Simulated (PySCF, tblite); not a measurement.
# CH₇Al₂Cl₃Si: geometry, infrared bands and NMR shifts

Aim: predict the infrared bands and NMR shifts of CH₇Al₂Cl₃Si (`[SiH3][CH2][Al-]1([Cl])[Cl+][AlH2-][Cl+]1`).

Computed with tblite 0.8.0 and PySCF 2.14.0, with density-fitted response routines of our own, on a single molecule in the gas phase. Atoms are numbered from 0 throughout.

### Step 1. The starting structure

14 atoms, charge 0, multiplicity 1; geometry from: force field or distance geometry start.

Bonds of the start (Å): Si0–C1 1.84, C1–Al2 1.98, Al2–Cl3 2.20, Al2–Cl4 2.19, Cl4–Al5 2.23, Al5–Cl6 2.19, Cl6–Al2 2.22, Si0–H7 1.46, Si0–H8 1.47, Si0–H9 1.49, C1–H10 1.09, C1–H11 1.13, Al5–H12 1.58, Al5–H13 1.60.

### Step 2. Relaxing the molecule with GFN2-xTB

What the job is given:

```
{"job": {"kind": "relax", "xc": "GFN2-xTB", "basis": "xTB"}, "charge": 0, "multiplicity": 1}
Si    -2.158500     1.048900     0.305700
C     -1.619500    -0.667600    -0.081500
Al     0.324000    -0.990800     0.148400
Cl     0.702600    -2.981200     1.004500
Cl     1.491200     0.627400     1.062600
Al     3.060800     0.317400    -0.486500
Cl     1.537200    -0.700000    -1.690100
H     -1.045000     1.844600     0.818100
H     -2.647300     1.641500    -0.946800
H     -3.333400     1.057100     1.228700
H     -1.943500    -0.933900    -1.091700
H     -2.175900    -1.354400     0.617400
H      3.596200     1.701800    -1.035200
H      4.210300    -0.611300     0.124300
```

Command:

```bash
$ OMP_NUM_THREADS=1 python probes_run.py task.json out
```

One launch serves the whole session: the jobs run in the order shown.

What it wrote:

```text
step      E/eV     max force
  0    -638.41013    2.232
  1    -638.59193    1.729
  2    -638.73295    0.882
  3    -638.75385    0.443
  4    -638.78643    0.361
  5    -638.80335    0.517
  6    -638.82990    0.471
  7    -638.84579    0.405
  8    -638.85925    0.357
  9    -638.86988    0.361
 10    -638.88028    0.392
 11    -638.88779    0.268
 12    -638.89313    0.195
 13    -638.89784    0.199
 14    -638.90326    0.291
 15    -638.90926    0.326
 16    -638.91492    0.233
 17    -638.91947    0.181
 18    -638.92317    0.175
 19    -638.92643    0.161
 20    -638.92924    0.152
 21    -638.93164    0.132
 22    -638.93366    0.118
 23    -638.93535    0.125
 24    -638.93710    0.116
 25    -638.93913    0.132
 26    -638.94116    0.125
 27    -638.94308    0.132
 28    -638.94522    0.133
 29    -638.94783    0.183
 30    -638.95088    0.178
 31    -638.95409    0.158
 32    -638.95726    0.145
 33    -638.96036    0.180
 34    -638.96351    0.225
 35    -638.96639    0.167
 36    -638.96849    0.112
 37    -638.97006    0.101
 38    -638.97180    0.184
 39    -638.97417    0.226
 40    -638.97690    0.175
 41    -638.97921    0.120
 42    -638.98081    0.092
 43    -638.98207    0.117
 44    -638.98343    0.120
 45    -638.98496    0.133
 46    -638.98654    0.149
 47    -638.98809    0.103
 48    -638.98997    0.118
 49    -638.99157    0.097
 50    -638.99318    0.102
 51    -638.99448    0.108
 52    -638.99583    0.105
 53    -638.99748    0.112
 54    -638.99957    0.126
 55    -639.00179    0.127
 56    -639.00363    0.110
 57    -639.00496    0.079
 58    -639.00612    0.099
 59    -639.00751    0.100
 60    -639.00908    0.110
 61    -639.01053    0.107
 62    -639.01168    0.098
 63    -639.01281    0.087
 64    -639.01417    0.078
 65    -639.01760    0.112
 66    -639.01919    0.104
 67    -639.02097    0.089
 68    -639.02251    0.104
 69    -639.02541    0.166
 70    -639.02915    0.195
 71    -639.03253    0.223
 72    -639.03487    0.123
 73    -639.03685    0.106
 74    -639.03826    0.104
 75    -639.04002    0.143
 76    -639.04197    0.123
 77    -639.04366    0.100
 78    -639.04487    0.099
 79    -639.04602    0.084
 80    -639.04716    0.095
 81    -639.04836    0.084
 82    -639.04945    0.105
 83    -639.05042    0.113
 84    -639.05143    0.091
 85    -639.05254    0.093
 86    -639.05349    0.065
 87    -639.05409    0.049
 88    -639.05449    0.043
 89    -639.05492    0.045
 90    -639.05544    0.058
 91    -639.05601    0.062
 92    -639.05658    0.064
 93    -639.05726    0.072
 94    -639.05835    0.103
 95    -639.06027    0.150
 96    -639.06339    0.168
 97    -639.06737    0.157
 98    -639.07163    0.146
 99    -639.07494    0.181
100    -639.07948    0.148
101    -639.08386    0.152
102    -639.08909    0.177
103    -639.09120    0.154
104    -639.09363    0.115
105    -639.09521    0.111
106    -639.09799    0.123
107    -639.10130    0.156
108    -639.10675    0.140
109    -639.11311    0.143
110    -639.11730    0.140
111    -639.11948    0.168
112    -639.12146    0.132
113    -639.12363    0.235
114    -639.12670    0.125
115    -639.12984    0.137
116    -639.13172    0.065
117    -639.13287    0.077
118    -639.13351    0.059
119    -639.13386    0.068
120    -639.13423    0.038
121    -639.13450    0.035
122    -639.13477    0.030
123    -639.13511    0.035
124    -639.13554    0.048
125    -639.13600    0.046
126    -639.13631    0.031
127    -639.13646    0.024
128    -639.13655    0.021
129    -639.13664    0.021
130    -639.13671    0.016
131    -639.13676    0.016
132    -639.13682    0.018
133    -639.13691    0.023
134    -639.13705    0.030
135    -639.13724    0.033
136    -639.13739    0.029
137    -639.13748    0.017
138    -639.13752    0.016
139    -639.13755    0.015
140    -639.13760    0.018
141    -639.13768    0.025
142    -639.13778    0.026
143    -639.13787    0.023
144    -639.13792    0.020
145    -639.13795    0.011
146    -639.13797    0.010
147    -639.13798    0.009
```

Relaxation path: (not every step is listed)

```tsv
step	energy from step 0 (eV)	largest force (eV/Å)
0	0.0000	2.2325
1	-0.1818	1.7292
2	-0.3228	0.8821
3	-0.3437	0.4429
4	-0.3763	0.3608
5	-0.3932	0.5165
6	-0.4198	0.4711
7	-0.4357	0.4049
8	-0.4491	0.3568
21	-0.5215	0.1319
34	-0.5534	0.2249
47	-0.5780	0.1028
60	-0.5990	0.1099
73	-0.6267	0.1062
86	-0.6434	0.0646
99	-0.6648	0.1812
112	-0.7113	0.1318
125	-0.7259	0.0462
138	-0.7274	0.0163
142	-0.7277	0.0260
143	-0.7277	0.0228
144	-0.7278	0.0200
145	-0.7278	0.0112
146	-0.7278	0.0099
147	-0.7278	0.0090
```

Distances of close pairs at the start and the end, largest changes first:

```tsv
bond	before (Å)	after (Å)	change (Å)
Al2–Cl3	2.200	2.028	-0.171
Al2–Cl4	2.195	2.272	+0.077
Si0–C1	1.840	1.909	+0.068
Cl4–Al5	2.227	2.171	-0.056
Al5–H13	1.599	1.545	-0.054
Al5–H12	1.582	1.539	-0.043
Al2–Cl6	2.222	2.256	+0.034
C1–H11	1.127	1.098	-0.029
```

The end geometry stands in the next job.

### Step 3. Infrared spectrum with GFN2-xTB

What the job is given:

```
{"job": {"kind": "ir", "xc": "GFN2-xTB", "basis": "xTB"}, "charge": 0, "multiplicity": 1}
Si    -1.704393     1.126700    -0.194537
C     -1.540576    -0.707354     0.307388
Al     0.237682    -1.552824     0.106563
Cl     0.765428    -3.511030     0.137604
Cl     1.591794    -0.411614     1.529998
Al     2.535989     0.625723    -0.126389
Cl     1.375621    -0.537327    -1.555381
H     -0.507404     1.875610     0.227453
H     -1.851358     1.213079    -1.652387
H     -2.892237     1.703232     0.446344
H     -2.300434    -1.286098    -0.227681
H     -1.822232    -0.795309     1.364725
H      2.106552     2.103138    -0.175180
H      4.004890     0.153599    -0.210685
```

What it wrote:

```text
mode    cm-1     km/mol
  1      54.2      0.30
  2      74.4      2.06
  3      79.2      0.63
  4      89.3      0.89
  5     104.2      0.25
  6     122.5      3.09
  7     141.9      1.43
  8     172.1      6.00
  9     180.8      5.73
 10     202.7      2.36
 11     288.8     40.64
 12     340.4     20.17
 13     369.1      2.60
 14     384.4     24.19
 15     431.2     60.70
 16     454.5      1.31
 17     473.5     11.50
 18     558.6     48.69
 19     574.8     99.17
 20     622.4    512.77
 21     645.6     99.99
 22     756.9    224.91
 23     764.1    276.65
 24     778.6     66.35
 25     785.8    211.50
 26     795.5    473.85
 27     927.5      8.22
 28    1036.7    158.68
 29    1428.0      1.48
 30    1791.6    182.20
 31    1813.2    294.41
 32    2162.4    302.24
 33    2222.4    322.91
 34    2228.4    303.05
 35    2882.2     22.78
 36    2920.0     12.06
```

Which atoms move in the most intense modes:

```tsv
cm⁻¹	km/mol	atoms
622	512.8	H13 28 %, H12 23 %, C1 11 %
757	224.9	C1 35 %, Si0 15 %
764	276.6	H13 26 %, H12 24 %, C1 14 %, H7 10 %
796	473.9	H7 35 %, H9 34 %
1813	294.4	H12 93 %
2162	302.2	H7 97 %
2222	322.9	H8 81 %, H9 15 %
2228	303.1	H9 82 %, H8 15 %
```

### Step 4. NMR shieldings: PBE0/pcSseg-1

Same as in step 3 but for these lines:

```diff
@@ -1,2 +1,2 @@
-{"job": {"kind": "ir", "xc": "GFN2-xTB", "basis": "xTB"}, "charge": 0, "multiplicity": 1}
+{"job": {"kind": "nmr", "xc": "PBE0", "basis": "pcSseg-1"}, "charge": 0, "multiplicity": 1}
 Si    -1.704393     1.126700    -0.194537
```

Level: GIAO PBE0/pcSseg-1 NMR shielding, non-relativistic, gas phase.

What it wrote:

```text
coarse grid: 15176 points
cycle   1  E = -2196.4550843420  dE =  4.719e-01  |g| = 4.654e-01  |ddm| = 3.483e+00
cycle   2  E = -2196.4449803419  dE =  1.010e-02  |g| = 5.117e-01  |ddm| = 9.867e-01
cycle   3  E = -2196.5124272385  dE = -6.745e-02  |g| = 5.451e-02  |ddm| = 5.403e-01
cycle   4  E = -2196.5131324599  dE = -7.052e-04  |g| = 2.419e-02  |ddm| = 8.223e-02
cycle   5  E = -2196.5132630396  dE = -1.306e-04  |g| = 4.343e-03  |ddm| = 2.678e-02
cycle   6  E = -2196.5132672469  dE = -4.207e-06  |g| = 1.426e-03  |ddm| = 6.049e-03
final grid: 119760 points
cycle   7  E = -2196.5487304384  dE = -2.892e-05  |g| = 5.673e-03  |ddm| = 1.636e-02
cycle   8  E = -2196.5487283148  dE =  2.124e-06  |g| = 5.544e-03  |ddm| = 9.061e-03
cycle   9  E = -2196.5487355413  dE = -7.227e-06  |g| = 1.009e-03  |ddm| = 5.518e-03
cycle  10  E = -2196.5487357781  dE = -2.369e-07  |g| = 1.734e-04  |ddm| = 1.003e-03
cycle  11  E = -2196.5487357857  dE = -7.523e-09  |g| = 3.385e-05  |ddm| = 2.225e-04
cycle  12  E = -2196.5487357859  dE = -2.560e-10  |g| = 8.687e-06  |ddm| = 4.579e-05
converged SCF energy = -2196.5487357859

GIAO shielding tensors (ppm)
atom      isotropic    diamagn.    paramagn.     s11        s22        s33       span
  0 Si     423.456     880.038    -456.582    398.231    409.948    462.191     63.960
  1 C      197.689     256.128     -58.440    189.010    195.817    208.239     19.229
  2 Al     424.953     795.714    -370.761    352.490    366.206    556.164    203.674
  3 Cl     921.466    1148.217    -226.751    845.794    902.943   1015.661    169.867
  4 Cl     897.734    1151.813    -254.078    796.703    888.339   1008.161    211.457
  5 Al     416.212     795.354    -379.142    359.374    383.470    505.791    146.417
  6 Cl     893.013    1151.977    -258.964    794.752    883.581   1000.706    205.954
  7 H       27.498      30.803      -3.305     22.767     28.857     30.870      8.103
  8 H       27.697      29.785      -2.087     24.236     25.905     32.950      8.714
  9 H       27.576      28.872      -1.296     23.583     24.992     34.154     10.571
 10 H       32.077      29.821       2.256     26.210     29.224     40.796     14.586
 11 H       32.128      30.962       1.166     26.990     29.520     39.874     12.884
 12 H       27.156      29.197      -2.041     23.415     25.268     32.787      9.372
 13 H       27.196      28.097      -0.902     23.859     23.888     33.840      9.981
```

Wall time 47 s (1 thread of Arm Neoverse V1, shared host); peak memory 0.9 GiB.

The references, computed at this level on geometries of the same kind, shield at (ppm): ¹H TMS 31.72, ¹³C TMS 186.9, ²⁹Si TMS 349.2, ²⁷Al AlH4- 490.0, ³⁵Cl HCl 950. Their shielding less the atom's gives the shift. The references are single molecules in the gas phase. Shifts against hydride references such as AlH4− lie on their own scale. Atoms listed in one row are averaged.

```tsv
atoms	environment	σ (ppm)	δ (ppm)
C1	sp3 CH2 bonded to Al and Si	197.7	-10.8
H12	hydrogen on an aluminium bonded to 2 Cl, in a 4-membered ring	27.16	4.56
H13	hydrogen on an aluminium bonded to 2 Cl, in a 4-membered ring	27.20	4.52
H7, H8, H9	hydrogen on a silicon bonded to C	27.59	4.13
H10, H11	hydrogen on an sp3 CH2 bonded to Al and Si	32.10	-0.39
Si0	silicon bonded to C, 3 H	423.5	-74.3
Al5	aluminium bonded to 2 Cl, 2 H, in a 4-membered ring	416.2	73.8
Al2	aluminium bonded to C, 3 Cl, in a 4-membered ring	425.0	65.0
Cl4, Cl6	chlorine bonded to 2 Al, in a 4-membered ring	895	54
Cl3	chlorine bonded to Al	921	28
```

The run also stored atomic charges by several schemes (e):

```tsv
atoms	Mulliken	IAO	Hirshfeld	ESP fit
Si0	0.48	0.61	0.30	0.44
C1	-0.91	-0.90	-0.31	-0.32
Al2	1.00	0.88	0.42	0.56
Cl3	-0.31	-0.32	-0.19	-0.26
Cl4, Cl6	-0.34	-0.23	-0.03	-0.18
Al5	0.70	0.64	0.35	0.71
```

Mayer bond orders: Si0–C1 0.91, C1–Al2 0.88, Al2–Cl3 1.08, Al2–Cl4 0.48, Cl4–Al5 0.56, Al5–Cl6 0.54, Cl6–Al2 0.51.

The fields below are evaluated on a grid from the run's orbitals.

Frontier orbitals at PBE0/pcSseg-1, with the share of their density that lies nearest to each atom:

```tsv
orbital	energy (eV)	lies on
HOMO	-8.36	H13 36 %; H12 28 %; C1 7 %
LUMO	-0.54	Al2, Al5 about 18 % each; Cl4, Cl6 about 12 % each; H12, H13 about 13 % each
```

ELF in a plane through or near 7 of the atoms.

Ten even steps from ' ' (0.00) to '@' (1.00):
```
                                                        
                                                        
                                                        
                                                        
              ..**@@%%++                                
              **@@@@@@@@--  ==##--..    ..              
            ..++@@@@@@@@--..@@@@%%--::++####--          
      **@@@@%%..  ..%%##  ::@@@@==::..%%@@@@##          
    --@@@@@@@@..%%%%  ..    --++..##==++@@%%**          
    ==@@@@@@@@::----....      ====....----::            
      ##@@@@@@--............++######**::                
        ==**::      ....  ::::@@::--%%##--              
                    ..  **++::@@##%%@@@@**              
                  ..++##--....--::--##**::              
              ..==**%%**##%%==                          
              ..++%%##++::%%**..                        
                --**%%%%%%%%**::                        
                  ::++****++--                          
                                                        
                                                        
```
The map spans 13.2 Å across and 12.0 Å up, centred on the molecule. Atoms in the plane (x, y in Å): Si0 (1.8, 1.0), C1 (1.5, -0.9), Al2 (-0.4, -1.5), Cl3 (-1.1, -3.4), Al5 (-2.5, 0.8), H12 (-1.9, 2.3), H13 (-4.0, 0.5).

On the surface of density 0.002 e/bohr³ the electrostatic potential runs from -0.48 to 2.01 V.

### Step 5. Results

```
                                                                quantity                        value
                               strongest single infrared mode (GFN2-xTB)         622 cm⁻¹, 513 km/mol
                                            zero-point energy (GFN2-xTB)                42.4 kcal/mol
                                  ¹³C shifts against TMS (PBE0/pcSseg-1)                    -10.8 ppm
  ¹H shifts against TMS (PBE0/pcSseg-1, means over atoms taken as alike)  4.56, 4.52, 4.13, -0.39 ppm
                                 ²⁹Si shifts against TMS (PBE0/pcSseg-1)                    -74.3 ppm
                               ²⁷Al shifts against AlH4- (PBE0/pcSseg-1)               73.8, 65.0 ppm
³⁵Cl shifts against HCl (PBE0/pcSseg-1, means over atoms taken as alike)                   54, 28 ppm
                                   surface potential, least and greatest           -0.48 V and 2.01 V
```

The optimisation took 147 steps and gained 0.728 eV; among the close pairs (by a distance rule), Al2–Cl3 changed most, from 2.200 to 2.028 Å. No mode is imaginary among the 36: a minimum at this level. The strongest single mode, at 622 cm⁻¹, is spread over many atoms; the largest shares are those of H13, H12. GFN2-xTB is a fitted tight-binding method: band positions and strengths are rough. Its intensities can rank the bands wrongly. By nearest atom (PBE0/pcSseg-1), the HOMO sits on H13 36 %; H12 28 % and the LUMO on Al2, Al5 about 18 % each; Cl4, Cl6 about 12 % each.
